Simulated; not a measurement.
# BTe: one candidate structure, part 2 of 4

Aim: relax BTe from this start, CaSi type (Cmcm, No. 63), and see where it ends.

DFT PBE, scalar-relativistic, plane waves, PAW. Earlier steps stand in the parts before.

## Step 4: Coarse relaxation (candidate A)

input.yaml

```yaml
crystal:
  lattice:
    - [1.7678644238, -6.1737742332, 0.0]
    - [1.7678644238, 6.1737742332, 0.0]
    - [0.0, 0.0, 3.4711688385]
  atoms:
    - { symbol: B, position: [0.6725048304, 0.3274951696, 0.75] }
    - { symbol: B, position: [0.3274951696, 0.6725048304, 0.25] }
    - { symbol: Te, position: [0.8582832834, 0.1417167166, 0.75] }
    - { symbol: Te, position: [0.1417167166, 0.8582832834, 0.25] }
basis:
  ecutwfc: 420
kpoints:
  mp_grid: { grid: [6, 6, 6] }
hamiltonian:
  xc: pbe
scf:
  occupations: { method: gaussian, width: 0.1 }
  lower_state_search: "off"
output:
  forces: true
  stress: true
  eigenvalues: true
relax:
  adjacent_minimum: "off"
  f_tol: 0.04
  max_steps: 70
  cell: { stress_tol: 0.4 }
```

The run is started by

```console
$ dft run input.yaml --threads 1 --pin off --max-ram 2560MiB --backend cpu --events-out ev --progress --plain --runs-dir out
```

Standard output:

```text
Warning: RAYON_NUM_THREADS=1 ignored (pool sized by the plan → 1); use --threads N
Engine: dft, x86_64-unknown-linux-gnu
Pseudopotentials: kind: paw
Pseudopotential: B, paw, valence charge 3, recommended cutoff 420 eV (normal), B.paw
Pseudopotential: Te, paw, valence charge 16, recommended cutoff 420 eV (normal), Te.paw
Functional definition: PBE
  parameter kappa = 0.804
  parameter beta = 0.06672455060314922
  exchange = pbe_x(kappa = kappa, mu = beta*pi^2/3)
  correlation = pbe_c(beta = beta)
Crystal: 4 atoms, lattice volume = 75.771 Å³
Basis set: ecut = 420 eV, 1467 PW (Γ), exchange–correlation on 90×90×48 points (8 copies of the dense FFT grid, shifted against one another)
Bands: 23, of which v1, the nominal top of the filled ones, is band 19 counted from 1 (18 counted from 0)
Symmetry: 8 space group operations
Space group: Cmcm (ITA 63), of the structure as read, at distance tolerance 4.2e-5 Å
k-points: 52 of 216
Non-local potential: B, projectors of the file, l = 0: 2, l = 1: 2, l = 2: 1
Non-local potential: Te, projectors of the file, l = 0: 2, l = 1: 2, l = 2: 2, l = 3: 2
PAW form: soft (Blöchl's): semilocal exchange-correlation on the pseudo side does not see the compensation charge
PAW one-centre angular grid: B, 110 points (default); XC on 64 Gauss nodes
PAW one-centre angular grid: Te, 590 points (default); XC on 64 Gauss nodes
Initial density: superposition of atomic densities (neutral atoms: chi_scale 0, normalization atom), corrected by the library's trained network
Initial wavefunctions: pseudopotential atomic-orbital guess
Functional: x = pbe(κ = 0.804, μ = 0.2195149727645171), c = pbe(β = 0.06672455060314922)
SCF iter   1: F=—  HF=-14267.741269 eV  |F-HF|=—  |Δ(HF+E_count)|=         —  Δρ=5.09e-3  dr2=5.21e-2  ethr=1.77e-3  ⟨swp⟩=5.7  Hψ=5532  notcnv=0
preconditioner: auto → LDOS  [metal: Δε(μ)=0.021 eV  Ē_g=8.684 eV  σ=0.100 eV  W_gap=0.12  n_scr=18 (ndim 8)  ℏωp=18.1 eV  f_vac=0.028  D(μ)=2.94/eV (n_scr^D=26)  β→1.0]
SCF iter   2: F=—  HF=-14267.744352 eV  |F-HF|=—  |Δ(HF+E_count)|=   3.08e-3  Δρ=6.17e-3  dr2=6.34e-2  ethr=1.37e-4  ⟨swp⟩=2.6  Hψ=2851  notcnv=0  defer=7
SCF iter   3: F=—  HF=-14267.729844 eV  |F-HF|=—  |Δ(HF+E_count)|=   1.45e-2  Δρ=7.58e-4  dr2=7.65e-4  ethr=1.37e-4  ⟨swp⟩=2.0  Hψ=2169  notcnv=0  defer=7
SCF iter   4: F=—  HF=-14267.729719 eV  |F-HF|=—  |Δ(HF+E_count)|=   1.25e-4  Δρ=2.14e-4  dr2=3.32e-5  ethr=2.01e-6  ⟨swp⟩=2.0  Hψ=2176  notcnv=0  defer=7
SCF iter   5: F=—  HF=-14267.729679 eV  |F-HF|=—  |Δ(HF+E_count)|=   3.97e-5  Δρ=3.98e-5  dr2=1.01e-6  ethr=8.74e-8  ⟨swp⟩=2.0  Hψ=2181  notcnv=0  defer=7
SCF iter   6: F=-14267.729680 eV  HF=-14267.729680 eV  |F-HF|=2.51e-9  |Δ(HF+E_count)|=   4.88e-7  Δρ=7.23e-6  dr2=3.76e-8  ethr=2.63e-10  ⟨swp⟩=7.5  Hψ=5811  notcnv=0
SCF 1 converged in 6 iterations: F = -14267.729680 eV  dr2 = 3.76e-8
relax step   1: F+E_penalty+E_count = -14267.72967975 eV  Δ(F+E_penalty+E_count) = +0.000e0 eV  max|allowed force component| = 6.641e-2 eV/Å  Δτ_max = 0.0000 Å  P = +0.640 GPa  Ω = 75.771 Å³  (6 SCF iters, dr2 threshold 1.00e-7 eV, accepted)
Crystal: 4 atoms, lattice volume = 76.982 Å³
Basis set: ecut = 420 eV, 1483 PW (Γ), exchange–correlation on 90×90×48 points (8 copies of the dense FFT grid, shifted against one another)
Initial density: handed on by an earlier stage of this run
Initial wavefunctions: those handed on with the density
iter 1 solved again at ethr=1.53e-5 eV; its pass at ethr=3.10e-3 eV (dr2=5.81e-3 eV) is discarded
SCF iter   1: F=—  HF=-14267.736565 eV  |F-HF|=—  |Δ(HF+E_count)|=         —  Δρ=2.44e-3  dr2=5.75e-3  ethr=1.53e-5  ⟨swp⟩=2.0  Hψ=7196  notcnv=0
preconditioner: auto → LDOS  [metal: Δε(μ)=0.017 eV  Ē_g=8.612 eV  σ=0.100 eV  W_gap=0.10  n_scr=18 (ndim 8)  ℏωp=18.0 eV  f_vac=0.034  D(μ)=2.47/eV (n_scr^D=18)  β→1.0]
SCF iter   2: F=—  HF=-14267.735393 eV  |F-HF|=—  |Δ(HF+E_count)|=   1.17e-3  Δρ=5.20e-4  dr2=1.69e-4  ethr=1.51e-5  ⟨swp⟩=2.0  Hψ=1531  notcnv=0
SCF iter   3: F=—  HF=-14267.735406 eV  |F-HF|=—  |Δ(HF+E_count)|=   1.25e-5  Δρ=2.04e-4  dr2=7.11e-5  ethr=4.45e-7  ⟨swp⟩=2.8  Hψ=2190  notcnv=0
SCF iter   4: F=—  HF=-14267.735397 eV  |F-HF|=—  |Δ(HF+E_count)|=   8.88e-6  Δρ=1.20e-4  dr2=2.08e-5  ethr=1.87e-7  ⟨swp⟩=2.0  Hψ=2183  notcnv=0
SCF iter   5: F=—  HF=-14267.735392 eV  |F-HF|=—  |Δ(HF+E_count)|=   5.04e-6  Δρ=2.66e-5  dr2=8.12e-7  ethr=5.47e-8  ⟨swp⟩=3.0  Hψ=2197  notcnv=0
SCF iter   6: F=-14267.735392 eV  HF=-14267.735392 eV  |F-HF|=8.24e-9  |Δ(HF+E_count)|=   1.43e-7  Δρ=4.75e-6  dr2=2.16e-8  ethr=1.05e-9  ⟨swp⟩=6.5  Hψ=5266  notcnv=0
SCF 2 converged in 6 iterations: F = -14267.735392 eV  dr2 = 2.16e-8
relax step   2: F+E_penalty+E_count = -14267.73539183 eV  Δ(F+E_penalty+E_count) = -5.712e-3 eV  max|allowed force component| = 6.103e-2 eV/Å  Δτ_max = 0.0232 Å  P = -0.171 GPa  Ω = 76.982 Å³  energy of the carried Pulay correction = -5.768e-4 eV  (6 SCF iters, dr2 threshold 4.00e-7 eV, accepted)
Crystal: 4 atoms, lattice volume = 77.287 Å³
Basis set: ecut = 420 eV, 1487 PW (Γ), exchange–correlation on 90×90×48 points (8 copies of the dense FFT grid, shifted against one another)
iter 1 solved again at ethr=1.00e-6 eV; its pass at ethr=3.10e-3 eV (dr2=3.81e-4 eV) is discarded
SCF iter   1: F=—  HF=-14267.737207 eV  |F-HF|=—  |Δ(HF+E_count)|=         —  Δρ=7.64e-4  dr2=3.75e-4  ethr=1.00e-6  ⟨swp⟩=2.2  Hψ=7308  notcnv=0
preconditioner: auto → LDOS  [metal: Δε(μ)=0.011 eV  Ē_g=8.614 eV  σ=0.100 eV  W_gap=0.06  n_scr=18 (ndim 8)  ℏωp=17.9 eV  f_vac=0.038  D(μ)=2.59/eV (n_scr^D=18)  β→1.0]
SCF iter   2: F=—  HF=-14267.737151 eV  |F-HF|=—  |Δ(HF+E_count)|=   5.66e-5  Δρ=2.38e-4  dr2=8.46e-5  ethr=9.87e-7  ⟨swp⟩=2.8  Hψ=2146  notcnv=0
SCF iter   3: F=—  HF=-14267.737148 eV  |F-HF|=—  |Δ(HF+E_count)|=   3.05e-6  Δρ=1.84e-4  dr2=5.00e-5  ethr=2.23e-7  ⟨swp⟩=2.0  Hψ=2188  notcnv=0
SCF iter   4: F=—  HF=-14267.737135 eV  |F-HF|=—  |Δ(HF+E_count)|=   1.29e-5  Δρ=2.94e-5  dr2=6.66e-7  ethr=1.32e-7  ⟨swp⟩=2.0  Hψ=1974  notcnv=0
SCF iter   5: F=-14267.737135 eV  HF=-14267.737135 eV  |F-HF|=3.47e-8  |Δ(HF+E_count)|=   3.60e-8  Δρ=8.29e-6  dr2=6.11e-8  ethr=1.05e-9  ⟨swp⟩=6.4  Hψ=5243  notcnv=0
SCF 3 converged in 5 iterations: F = -14267.737135 eV  dr2 = 6.11e-8
relax step   3: F+E_penalty+E_count = -14267.73713470 eV  Δ(F+E_penalty+E_count) = -1.743e-3 eV  max|allowed force component| = 2.190e-2 eV/Å  Δτ_max = 0.0143 Å  P = -0.038 GPa  Ω = 77.287 Å³  energy of the carried Pulay correction = -7.210e-4 eV  (5 SCF iters, dr2 threshold 4.00e-7 eV, accepted)
Initial wavefunctions: pseudopotential atomic-orbital guess (no wavefunctions were taken with the density)
iter 1 solved again at ethr=2.39e-7 eV; its pass at ethr=3.10e-3 eV (dr2=9.08e-5 eV) is discarded
SCF iter   1: F=—  HF=-14267.737389 eV  |F-HF|=—  |Δ(HF+E_count)|=         —  Δρ=2.15e-4  dr2=1.00e-6  ethr=2.39e-7  ⟨swp⟩=3.0  Hψ=8679  notcnv=0
preconditioner: auto → LDOS  [metal: Δε(μ)=0.009 eV  Ē_g=8.616 eV  σ=0.100 eV  W_gap=0.05  n_scr=18 (ndim 8)  ℏωp=17.9 eV  f_vac=0.037  D(μ)=2.60/eV (n_scr^D=18)  β→1.0]
SCF iter   2: F=—  HF=-14267.737888 eV  |F-HF|=—  |Δ(HF+E_count)|=   4.99e-4  Δρ=8.15e-6  dr2=6.75e-8  ethr=2.64e-9  ⟨swp⟩=2.0  Hψ=2184  notcnv=0
SCF iter   3: F=—  HF=-14267.737888 eV  |F-HF|=—  |Δ(HF+E_count)|=   1.82e-8  Δρ=4.53e-6  dr2=2.59e-8  ethr=1.78e-10  ⟨swp⟩=2.0  Hψ=2188  notcnv=0
SCF iter   4: F=-14267.737888 eV  HF=-14267.737888 eV  |F-HF|=1.04e-9  |Δ(HF+E_count)|=   8.67e-9  Δρ=1.06e-6  dr2=1.34e-9  ethr=6.74e-12  ⟨swp⟩=4.1  Hψ=5686  notcnv=0
SCF 4 converged in 4 iterations: F = -14267.737888 eV  dr2 = 1.34e-9
relax step   4: F+E_penalty+E_count = -14267.73788789 eV  Δ(F+E_penalty+E_count) = -7.532e-4 eV  max|allowed force component| = 2.196e-2 eV/Å  Δτ_max = 0.0000 Å  P = -0.031 GPa  Ω = 77.287 Å³  stress off target by 2.52e-1 GPa  SCF on the basis re-selected at this cell (its energy is not comparable with the rows above)  (4 SCF iters)
basis re-selected at this cell: Δ(F+E_penalty+E_count) = -7.532e-4 eV, ΔP = +0.007 GPa vs the last step (what re-selecting the basis moved, of the pressure what is left beyond the Pulay correction that the steps carried, after the strain that the cell walked since its last selection, with what the two solves' SCF thresholds leave and, on support functions, any second-order correction that the steps lacked; it is no measure of the basis error at this ecutwfc). This SCF's stress stands 2.52e-1 GPa from its target on what of the cell is left free (relax.cell.stress_tol is 4.00e-1 GPa) and its largest allowed force component is 2.20e-2 eV/Å (relax.f_tol is 4.00e-2 eV/Å): within both
SCF converged after 4 iterations
Free energy (F): -14267.737888 eV
Harris-Foulkes:  -14267.737888 eV  (|F-HF|=1.04e-9)
Internal energy: -14267.724864 eV  (E = F + TS)
E sigma→0 (E₀):  -14267.731376 eV
Entropy (-TS):   -0.013024 eV (-3.256 meV/atom)
Fermi energy:    9.879651 eV
--- Per-component energies (eV) ---
  E_band       = -474.333568
  E_kinetic    = 447.380082
  E_local      = -2640.540978  (includes V_loc(G=0)·N_el)
  E_nonlocal   = -593.963720
  E_hartree    = 1680.146489
  E_xc         = -309.894715
  E_vxc        = -280.938774  (∫ρ·V_xc dr)
  E_paw        = -9482.681358  (= ΣΔE_a)
  E_vpaw       = -766.565550  (= ΣTr[D̂ρ^β])
  E_aug_tail   = -0.000336  (compensation charges beyond the density's cutoff)
  E_ewald      = -3368.170327
  E_smearing   = -0.013024  (= −TS)
  E_closure    = -0.000000  (closes the sum)
  Σ components = -14267.737888   (vs F -14267.737888, Δ=0.00e0)
--- Forces (eV/Å), atoms counted from 1 ---
  atom   1  B      0.00000000    -0.01112413    -0.00000000
  atom   2  B     -0.00000000     0.01112413     0.00000000
  atom   3  Te     0.00000000    -0.02196469     0.00000000
  atom   4  Te    -0.00000000     0.02196469    -0.00000000
  max |Σ_I F_I| component: 8.67e-18 eV/Å
--- Stress (GPa, compression-positive) ---
       -0.165061      -0.000000       0.000000
       -0.000000       0.251579      -0.000000
        0.000000      -0.000000      -0.180642
  P = ⅓ Tr σ = -0.0314 GPa (-0.314 kbar)
--- Band table (eV; the first three rows and the last of 52) ---
  k-point 0: bands = ["-27.4955", "-27.4929", "-27.4617", "-27.4588", "-27.4266", "-27.4253", "-27.4183", "-27.4174", "-27.4150", "-27.4148", "-4.8582", "-2.3447", "3.2036", "6.0482", "6.3974", "6.5807", "8.5667", "8.6811", "9.8570", "10.4329", "13.3420", "13.6909", "14.2347"]
  k-point 1: bands = ["-27.4917", "-27.4894", "-27.4632", "-27.4607", "-27.4260", "-27.4258", "-27.4187", "-27.4171", "-27.4154", "-27.4132", "-4.5640", "-2.1468", "3.4561", "3.7800", "6.5855", "6.9316", "7.9590", "8.9238", "10.0322", "11.2108", "13.2933", "14.2424", "14.3979"]
  k-point 2: bands = ["-27.4844", "-27.4832", "-27.4660", "-27.4646", "-27.4268", "-27.4239", "-27.4216", "-27.4198", "-27.4111", "-27.4098", "-3.7164", "-1.8556", "1.8821", "3.4619", "4.9614", "7.6499", "7.9669", "9.9643", "10.0513", "11.8645", "12.0109", "13.4464", "13.7388"]
  k-point 51: bands = ["-27.4806", "-27.4806", "-27.4670", "-27.4670", "-27.4263", "-27.4263", "-27.4217", "-27.4217", "-27.4075", "-27.4075", "-2.4735", "-2.4735", "1.6072", "1.6072", "7.1696", "7.1696", "9.5527", "9.5527", "10.7313", "10.7313", "11.8632", "11.8632", "12.6438"]
--- Relaxed structure (3 steps of the walk, 3 accepted, 1 SCFs on fresh bases) ---
  F+E_penalty+E_count = -14267.73788789 eV   max|allowed force component| = 2.196e-2 eV/Å   (the final SCF, on the basis selected at the relaxed cell)
  cell:  # Å, volume = 77.2874 Å³
    - [1.7519451897223353, -6.263912464430129, 1.4174626270108678e-34]
    - [1.7519451897223353, 6.263912464430129, 9.847134556262282e-34]
    - [1.2638758038691321e-33, 2.3697671322546227e-34, 3.5213762419682455]
  atoms:
    - { symbol: B, position: [0.6743079466958378, 0.3256920533041622, 0.7499999999999999] }
    - { symbol: B, position: [0.3256920533041622, 0.6743079466958378, 0.24999999999999997] }
    - { symbol: Te, position: [0.8575658579903879, 0.14243414200961213, 0.7499999999999999] }
    - { symbol: Te, position: [0.14243414200961213, 0.8575658579903879, 0.24999999999999997] }
```

Wall time 20 s (1 thread of Intel Xeon 6975P-C (Granite Rapids), shared host); peak memory 0.43 GiB.

Relaxation path:

```
step  E - E(step 1) (eV/cell)  largest force component (eV/Å)  pressure (GPa)  volume (Å³)
   1                   0.0000                          0.0664            0.64        75.77
   2                  -0.0057                          0.0610           -0.17        76.98
   3                  -0.0075                          0.0219           -0.04        77.29
   4                  -0.0082                          0.0220           -0.03        77.29
```

Step 1 is the start. Step 4 repeats the geometry before it on a plane-wave basis chosen anew for that cell, so its energy need not be comparable with the rows above.

Lengths and angles in the start's conventional setting:

|  | before | after | change |
| --- | --- | --- | --- |
| a (Å) | 3.536 | 3.504 | -0.9 % |
| b (Å) | 12.348 | 12.528 | +1.5 % |
| c (Å) | 3.471 | 3.521 | +1.4 % |
| volume (Å³/atom) | 18.94 | 19.32 | +2.0 % |
| shortest distance (Å) | 2.294 | 2.296 | +0.1 % |
| space group (0.01 Å) | Cmcm | Cmcm | same |

Forces and stress were held to the start's 8 operations: a distortion of lower symmetry was not tested.

(Part 2 of 4 ends here.)
